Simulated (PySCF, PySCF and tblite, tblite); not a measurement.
# C3H4Br2Cl2O: conformers and averaged spectra, part 2 of 4

PySCF and tblite. Atoms count from 0. Earlier steps stand in the parts before.

### Step 4. GFN2-xTB relaxation, conformer 7

What the job is given:

```
{"job": {"xc": "GFN2-xTB", "basis": "xTB", "kind": "relax"}, "charge": 0, "multiplicity": 1}
O     -1.182500     1.064200    -1.100700
C     -1.226100    -0.103800    -0.315500
C      0.009800    -0.265800     0.609500
Br    -0.095000     1.184300     1.958600
C      1.378100    -0.354400    -0.061600
Cl     1.403900    -1.661100    -1.306600
Cl     2.653400    -0.770100     1.137200
Br     1.973000     1.300500    -0.944700
H     -1.287300     1.832400    -0.506300
H     -1.311700    -0.962700    -0.980800
H     -2.150200    -0.091600     0.279600
H     -0.164100    -1.172400     1.205300
```

What it wrote:

```text
step      E/eV     max force
  0    -810.17880    0.712
  1    -810.20483    0.476
  2    -810.23169    0.450
  3    -810.25720    0.585
  4    -810.27885    0.375
  5    -810.28906    0.266
  6    -810.29549    0.191
  7    -810.30024    0.205
  8    -810.30317    0.120
  9    -810.30447    0.075
 10    -810.30540    0.084
 11    -810.30651    0.127
 12    -810.30770    0.136
 13    -810.30862    0.100
 14    -810.30922    0.063
 15    -810.30964    0.066
 16    -810.30995    0.049
 17    -810.31015    0.040
 18    -810.31029    0.030
 19    -810.31029    0.030
 20    -810.31035    0.025
 21    -810.31048    0.020
 22    -810.31053    0.029
 23    -810.31065    0.041
 24    -810.31076    0.039
 25    -810.31087    0.024
 26    -810.31093    0.018
 27    -810.31097    0.017
 28    -810.31100    0.014
 29    -810.31103    0.014
 30    -810.31106    0.014
 31    -810.31108    0.016
 32    -810.31111    0.015
 33    -810.31113    0.012
 34    -810.31115    0.010
 35    -810.31116    0.007
 36    -810.31117    0.009
 37    -810.31118    0.009
 38    -810.31119    0.009
 39    -810.31119    0.006
 40    -810.31120    0.006
 41    -810.31120    0.005
 42    -810.31121    0.005
 43    -810.31121    0.004
 44    -810.31121    0.006
 45    -810.31121    0.006
 46    -810.31122    0.007
 47    -810.31122    0.007
 48    -810.31123    0.006
 49    -810.31123    0.005
 50    -810.31123    0.004
 51    -810.31124    0.004
```

Hardware: 1 thread of AMD EPYC, shared host.

The energy fell by 0.132 eV, and the atoms moved 0.08 Å (root mean square).

GFN2-xTB relaxation, conformer 8:

What the job is given:

```
{"job": {"xc": "GFN2-xTB", "basis": "xTB", "kind": "relax"}, "charge": 0, "multiplicity": 1}
O      1.684500     1.102000    -0.428900
C      1.067600    -0.178100    -0.525500
C     -0.066300    -0.319400     0.495200
Br    -0.166100    -2.223800     1.003400
C     -1.438300     0.212400     0.006100
Cl    -2.103600    -0.686700    -1.404100
Cl    -1.362200     1.957300    -0.446600
Br    -2.770200     0.120500     1.458100
H      2.358700     1.075600     0.272200
H      1.865100    -0.915400    -0.336000
H      0.731900    -0.329000    -1.548000
H      0.200000     0.183900     1.428000
```

What it wrote:

```text
step      E/eV     max force
  0    -810.12388    1.254
  1    -810.16139    0.479
  2    -810.18827    0.417
  3    -810.21092    0.662
  4    -810.23281    0.515
  5    -810.24521    0.319
  6    -810.25477    0.240
  7    -810.26076    0.202
  8    -810.26386    0.117
  9    -810.26508    0.078
 10    -810.26601    0.077
 11    -810.26712    0.120
 12    -810.26840    0.125
 13    -810.26967    0.107
 14    -810.27076    0.083
 15    -810.27161    0.077
 16    -810.27228    0.060
 17    -810.27288    0.064
 18    -810.27346    0.056
 19    -810.27399    0.068
 20    -810.27445    0.063
 21    -810.27488    0.052
 22    -810.27528    0.049
 23    -810.27560    0.053
 24    -810.27585    0.042
 25    -810.27608    0.050
 26    -810.27634    0.055
 27    -810.27659    0.048
 28    -810.27680    0.041
 29    -810.27698    0.041
 30    -810.27719    0.043
 31    -810.27746    0.063
 32    -810.27775    0.057
 33    -810.27800    0.050
 34    -810.27821    0.044
 35    -810.27846    0.058
 36    -810.27879    0.084
 37    -810.27912    0.076
 38    -810.27942    0.042
 39    -810.27972    0.044
 40    -810.28004    0.074
 41    -810.28056    0.105
 42    -810.28114    0.092
 43    -810.28159    0.045
 44    -810.28191    0.044
 45    -810.28227    0.066
 46    -810.28272    0.082
 47    -810.28319    0.058
 48    -810.28356    0.073
 49    -810.28380    0.064
 50    -810.28418    0.091
 51    -810.28453    0.075
 52    -810.28510    0.037
 53    -810.28510    0.037
 54    -810.28517    0.033
 55    -810.28535    0.039
 56    -810.28545    0.037
 57    -810.28555    0.023
 58    -810.28562    0.022
 59    -810.28569    0.024
 60    -810.28576    0.021
 61    -810.28581    0.018
 62    -810.28586    0.018
 63    -810.28590    0.018
 64    -810.28593    0.016
 65    -810.28597    0.025
 66    -810.28601    0.025
 67    -810.28605    0.017
 68    -810.28609    0.013
 69    -810.28612    0.013
 70    -810.28614    0.016
 71    -810.28617    0.014
 72    -810.28620    0.015
 73    -810.28623    0.017
 74    -810.28626    0.018
 75    -810.28629    0.017
 76    -810.28631    0.013
 77    -810.28633    0.013
 78    -810.28636    0.015
 79    -810.28638    0.020
 80    -810.28641    0.018
 81    -810.28643    0.013
 82    -810.28645    0.013
 83    -810.28646    0.012
 84    -810.28647    0.011
 85    -810.28648    0.011
 86    -810.28649    0.010
 87    -810.28650    0.011
 88    -810.28651    0.008
 89    -810.28652    0.009
 90    -810.28653    0.010
 91    -810.28653    0.009
 92    -810.28655    0.010
 93    -810.28656    0.010
 94    -810.28657    0.014
 95    -810.28658    0.015
 96    -810.28660    0.014
 97    -810.28661    0.012
 98    -810.28663    0.013
 99    -810.28666    0.019
100    -810.28669    0.024
101    -810.28673    0.023
102    -810.28677    0.018
103    -810.28680    0.013
104    -810.28682    0.010
105    -810.28683    0.007
106    -810.28684    0.006
107    -810.28684    0.005
108    -810.28684    0.004
```

Hardware: 1 thread of AMD EPYC, shared host.

Gain 0.163 eV; displacement 0.22 Å root mean square.

GFN2-xTB relaxation, conformer 9:

What the job is given:

```
{"job": {"xc": "GFN2-xTB", "basis": "xTB", "kind": "relax"}, "charge": 0, "multiplicity": 1}
O     -1.822200    -0.217300     0.877100
C     -0.967200    -0.682800    -0.157600
C      0.120900     0.354500    -0.473500
Br     0.540500     0.152900    -2.415300
C      1.386600     0.302000     0.394900
Cl     2.553800     1.593000    -0.081900
Cl     2.233900    -1.270300     0.325800
Br     0.971400     0.675800     2.283500
H     -2.542900     0.292800     0.461400
H     -1.601300    -0.920400    -1.006200
H     -0.536100    -1.637500     0.185100
H     -0.336200     1.356800    -0.419400
```

What it wrote:

```text
step      E/eV     max force
  0    -810.10391    1.164
  1    -810.14057    0.482
  2    -810.16906    0.447
  3    -810.19209    0.623
  4    -810.21181    0.448
  5    -810.22431    0.263
  6    -810.23473    0.260
  7    -810.24167    0.234
  8    -810.24515    0.144
  9    -810.24657    0.088
 10    -810.24784    0.103
 11    -810.24948    0.128
 12    -810.25146    0.155
 13    -810.25362    0.162
 14    -810.25568    0.156
 15    -810.25741    0.129
 16    -810.25867    0.106
 17    -810.25957    0.078
 18    -810.26033    0.073
 19    -810.26109    0.087
 20    -810.26184    0.092
 21    -810.26248    0.082
 22    -810.26300    0.063
 23    -810.26343    0.066
 24    -810.26391    0.061
 25    -810.26454    0.092
 26    -810.26532    0.115
 27    -810.26618    0.108
 28    -810.26696    0.076
 29    -810.26762    0.075
 30    -810.26821    0.079
 31    -810.26884    0.091
 32    -810.26955    0.086
 33    -810.27018    0.060
 34    -810.27054    0.082
 35    -810.27085    0.066
 36    -810.27115    0.055
 37    -810.27191    0.063
 38    -810.27238    0.072
 39    -810.27298    0.072
 40    -810.27336    0.067
 41    -810.27376    0.063
 42    -810.27418    0.061
 43    -810.27465    0.069
 44    -810.27511    0.066
 45    -810.27555    0.052
 46    -810.27600    0.059
 47    -810.27653    0.057
 48    -810.27718    0.104
 49    -810.27800    0.083
 50    -810.27906    0.119
 51    -810.27996    0.098
 52    -810.28046    0.060
 53    -810.28081    0.060
 54    -810.28126    0.077
 55    -810.28185    0.105
 56    -810.28252    0.088
 57    -810.28301    0.058
 58    -810.28339    0.059
 59    -810.28380    0.070
 60    -810.28439    0.066
 61    -810.28519    0.108
 62    -810.28618    0.104
 63    -810.28703    0.161
 64    -810.28805    0.115
 65    -810.28892    0.089
 66    -810.28978    0.066
 67    -810.29009    0.055
 68    -810.29047    0.058
 69    -810.29069    0.038
 70    -810.29069    0.038
 71    -810.29075    0.026
 72    -810.29090    0.022
 73    -810.29093    0.020
 74    -810.29100    0.014
 75    -810.29102    0.015
 76    -810.29104    0.014
 77    -810.29106    0.011
 78    -810.29108    0.011
 79    -810.29108    0.010
 80    -810.29109    0.007
 81    -810.29110    0.008
 82    -810.29111    0.008
 83    -810.29111    0.008
 84    -810.29112    0.006
 85    -810.29112    0.005
 86    -810.29113    0.006
 87    -810.29114    0.008
 88    -810.29114    0.008
 89    -810.29115    0.007
 90    -810.29116    0.007
 91    -810.29116    0.005
 92    -810.29116    0.004
 93    -810.29116    0.003
```

Hardware: 1 thread of AMD EPYC, shared host.

Relaxing gained 0.187 eV and moved the atoms by 0.33 Å on average (rms).

### Step 5. GFN2-xTB relaxation, conformer 10

What the job is given:

```
{"job": {"xc": "GFN2-xTB", "basis": "xTB", "kind": "relax"}, "charge": 0, "multiplicity": 1}
O     -1.630900    -0.952500     0.592200
C     -1.138100     0.101400    -0.235000
C      0.223300     0.593600     0.312800
Br     0.449600     2.457800    -0.374500
C      1.437700    -0.291600     0.020400
Cl     1.261400    -1.953400     0.666800
Cl     2.942100     0.392000     0.739500
Br     1.785500    -0.479600    -1.913800
H     -2.493800    -1.227700     0.225600
H     -1.888000     0.893900    -0.199000
H     -1.072400    -0.263800    -1.258000
H      0.124900     0.729300     1.397100
```

What it wrote:

```text
step      E/eV     max force
  0    -810.11747    0.936
  1    -810.15374    0.684
  2    -810.19355    0.582
  3    -810.22079    0.655
  4    -810.24186    0.372
  5    -810.25289    0.312
  6    -810.26189    0.241
  7    -810.26792    0.195
  8    -810.27085    0.110
  9    -810.27196    0.085
 10    -810.27276    0.082
 11    -810.27355    0.098
 12    -810.27439    0.103
 13    -810.27521    0.093
 14    -810.27591    0.074
 15    -810.27638    0.055
 16    -810.27666    0.045
 17    -810.27688    0.043
 18    -810.27707    0.046
 19    -810.27722    0.036
 20    -810.27722    0.036
 21    -810.27728    0.024
 22    -810.27738    0.023
 23    -810.27743    0.030
 24    -810.27754    0.034
 25    -810.27763    0.031
 26    -810.27773    0.026
 27    -810.27783    0.029
 28    -810.27794    0.034
 29    -810.27802    0.029
 30    -810.27808    0.019
 31    -810.27815    0.025
 32    -810.27821    0.025
 33    -810.27828    0.029
 34    -810.27837    0.028
 35    -810.27846    0.027
 36    -810.27854    0.028
 37    -810.27859    0.017
 38    -810.27862    0.016
 39    -810.27865    0.015
 40    -810.27867    0.014
 41    -810.27869    0.012
 42    -810.27870    0.008
 43    -810.27870    0.007
 44    -810.27871    0.006
 45    -810.27871    0.005
 46    -810.27871    0.004
 47    -810.27872    0.005
 48    -810.27872    0.007
 49    -810.27873    0.009
 50    -810.27873    0.008
 51    -810.27874    0.007
 52    -810.27875    0.007
 53    -810.27875    0.008
 54    -810.27876    0.009
 55    -810.27877    0.010
 56    -810.27878    0.010
 57    -810.27879    0.011
 58    -810.27880    0.009
 59    -810.27881    0.008
 60    -810.27882    0.008
 61    -810.27883    0.009
 62    -810.27884    0.013
 63    -810.27886    0.012
 64    -810.27887    0.012
 65    -810.27889    0.012
 66    -810.27890    0.008
 67    -810.27890    0.006
 68    -810.27890    0.004
 69    -810.27891    0.005
 70    -810.27891    0.005
 71    -810.27891    0.004
 72    -810.27891    0.003
```

The energy fell by 0.161 eV, and the atoms moved 0.09 Å (root mean square).

### Step 6. Shieldings, conformer 1: PBE0/6-31G*

What the job is given:

```
{"job": {"xc": "PBE0", "basis": "6-31G*", "kind": "nmr", "pop": true}, "charge": 0, "multiplicity": 1}
O     -2.244065     0.057783    -0.486643
C     -0.920397    -0.341348    -0.636458
C     -0.028531     0.225604     0.480178
Br    -0.026938     2.172666     0.334562
C      1.404305    -0.264449     0.451426
Cl     1.429733    -2.041580     0.603201
Cl     2.337938     0.423022     1.804091
Br     2.272326     0.240684    -1.233987
H     -2.311423     1.014863    -0.611562
H     -0.514738    -0.049910    -1.615522
H     -0.925992    -1.432803    -0.569130
H     -0.471021    -0.005217     1.453819
```

What it wrote:

```text
coarse grid: 57904 points
cycle   1  E = -6258.7044972992  dE = -9.559e-01  |g| = 8.315e-01  |ddm| = 3.652e+00
cycle   2  E = -6258.3139504099  dE =  3.905e-01  |g| = 1.583e+00  |ddm| = 2.395e+00
cycle   3  E = -6258.8578449104  dE = -5.439e-01  |g| = 1.357e-01  |ddm| = 1.726e+00
cycle   4  E = -6258.8603492222  dE = -2.504e-03  |g| = 7.964e-02  |ddm| = 2.022e-01
cycle   5  E = -6258.8618134719  dE = -1.464e-03  |g| = 1.282e-02  |ddm| = 8.943e-02
cycle   6  E = -6258.8618505893  dE = -3.712e-05  |g| = 2.374e-03  |ddm| = 1.758e-02
cycle   7  E = -6258.8618519553  dE = -1.366e-06  |g| = 5.567e-04  |ddm| = 3.055e-03
final grid: 115960 points
cycle   8  E = -6258.8618403948  dE =  2.381e-08  |g| = 7.171e-04  |ddm| = 1.827e-03
cycle   9  E = -6258.8618402752  dE =  1.197e-07  |g| = 1.004e-03  |ddm| = 1.762e-03
cycle  10  E = -6258.8618405250  dE = -2.499e-07  |g| = 5.966e-05  |ddm| = 1.011e-03
cycle  11  E = -6258.8618405259  dE = -8.513e-10  |g| = 1.208e-05  |ddm| = 7.740e-05
converged SCF energy = -6258.8618405259

GIAO shielding tensors (ppm)
atom      isotropic    diamagn.    paramagn.     s11        s22        s33       span
  0 O      305.599     386.760     -81.161    280.978    288.622    347.197     66.219
  1 C      130.207     242.972    -112.765    107.749    129.118    153.754     46.005
  2 C      115.827     246.009    -130.182     81.735    125.274    140.471     58.736
  3 Br    2180.766    3119.950    -939.183   1710.027   1895.003   2937.269   1227.242
  4 C       79.432     247.794    -168.362     69.572     80.179     88.546     18.974
  5 Cl     510.643    1144.666    -634.023    191.377    402.106    938.447    747.070
  6 Cl     465.256    1143.925    -678.669    133.365    314.021    948.383    815.018
  7 Br    1570.122    3119.297   -1549.175    700.683   1190.369   2819.314   2118.631
  8 H       31.309      27.653       3.656     20.869     32.725     40.333     19.464
  9 H       28.307      28.077       0.230     22.568     30.015     32.337      9.769
 10 H       27.744      27.768      -0.024     21.561     30.484     31.187      9.626
 11 H       27.561      28.377      -0.816     23.580     26.472     32.630      9.050
```

Run time: 88 s. Hardware: 1 thread of AMD EPYC, shared host; peak memory 0.87 GiB.

This run: HOMO -8.09 eV, LUMO -1.62 eV; dipole 0.61 D.

### Step 7. Shieldings, conformer 2: PBE0/6-31G*

What the job is given:

```
{"job": {"xc": "PBE0", "basis": "6-31G*", "kind": "nmr", "pop": false}, "charge": 0, "multiplicity": 1}
O      2.260747     0.221904    -0.315603
C      0.996269    -0.318768    -0.519900
C     -0.077734     0.434009     0.282828
Br     0.321407     0.213454     2.190515
C     -1.496838    -0.023635     0.022364
Cl    -2.657236     0.882865     1.024473
Cl    -1.695618    -1.759830     0.328125
Br    -1.932927     0.341725    -1.875920
H      2.526909     0.092510     0.605553
H      0.961568    -1.387040    -0.264694
H      0.793697    -0.205002    -1.588762
H      0.000954     1.507122     0.084995
```

What it wrote:

```text
coarse grid: 57904 points
cycle   1  E = -6258.7045700033  dE = -9.729e-01  |g| = 8.340e-01  |ddm| = 3.638e+00
cycle   2  E = -6258.3099375303  dE =  3.946e-01  |g| = 1.589e+00  |ddm| = 2.402e+00
cycle   3  E = -6258.8588781014  dE = -5.489e-01  |g| = 1.358e-01  |ddm| = 1.730e+00
cycle   4  E = -6258.8614122528  dE = -2.534e-03  |g| = 7.963e-02  |ddm| = 2.017e-01
cycle   5  E = -6258.8628699279  dE = -1.458e-03  |g| = 1.275e-02  |ddm| = 8.701e-02
cycle   6  E = -6258.8629055188  dE = -3.559e-05  |g| = 2.640e-03  |ddm| = 1.733e-02
cycle   7  E = -6258.8629073569  dE = -1.838e-06  |g| = 6.150e-04  |ddm| = 3.987e-03
final grid: 115960 points
cycle   8  E = -6258.8629508300  dE =  3.870e-09  |g| = 7.299e-04  |ddm| = 1.843e-03
cycle   9  E = -6258.8629507443  dE =  8.576e-08  |g| = 9.510e-04  |ddm| = 1.754e-03
cycle  10  E = -6258.8629509535  dE = -2.093e-07  |g| = 7.961e-05  |ddm| = 9.470e-04
cycle  11  E = -6258.8629509550  dE = -1.432e-09  |g| = 7.879e-06  |ddm| = 9.685e-05
cycle  12  E = -6258.8629509550  dE = -5.457e-12  |g| = 1.838e-06  |ddm| = 1.182e-05
converged SCF energy = -6258.8629509550

GIAO shielding tensors (ppm)
atom      isotropic    diamagn.    paramagn.     s11        s22        s33       span
  0 O      304.780     386.800     -82.020    279.449    286.594    348.297     68.849
  1 C      130.368     242.976    -112.608    108.752    129.135    153.217     44.465
  2 C      114.958     246.163    -131.205     76.399    126.665    141.810     65.411
  3 Br    2201.502    3119.920    -918.418   1753.242   1902.183   2949.082   1195.840
  4 C       79.866     248.017    -168.151     70.101     77.111     92.385     22.284
  5 Cl     460.824    1143.915    -683.091    133.155    312.700    936.615    803.460
  6 Cl     536.006    1144.646    -608.640    217.445    448.618    941.954    724.509
  7 Br    1478.226    3119.478   -1641.251    563.739   1045.594   2825.345   2261.606
  8 H       31.340      27.688       3.652     20.824     32.605     40.591     19.767
  9 H       28.323      28.201       0.122     23.178     30.437     31.352      8.174
 10 H       27.638      27.760      -0.122     21.104     29.996     31.814     10.710
 11 H       27.406      28.459      -1.053     22.894     26.842     32.482      9.588
```

Run time: 77 s. Hardware: 1 thread of AMD EPYC, shared host; peak memory 0.81 GiB.

This run: HOMO -8.20 eV, LUMO -1.84 eV; dipole 0.53 D.

[end of part 2 of 4]
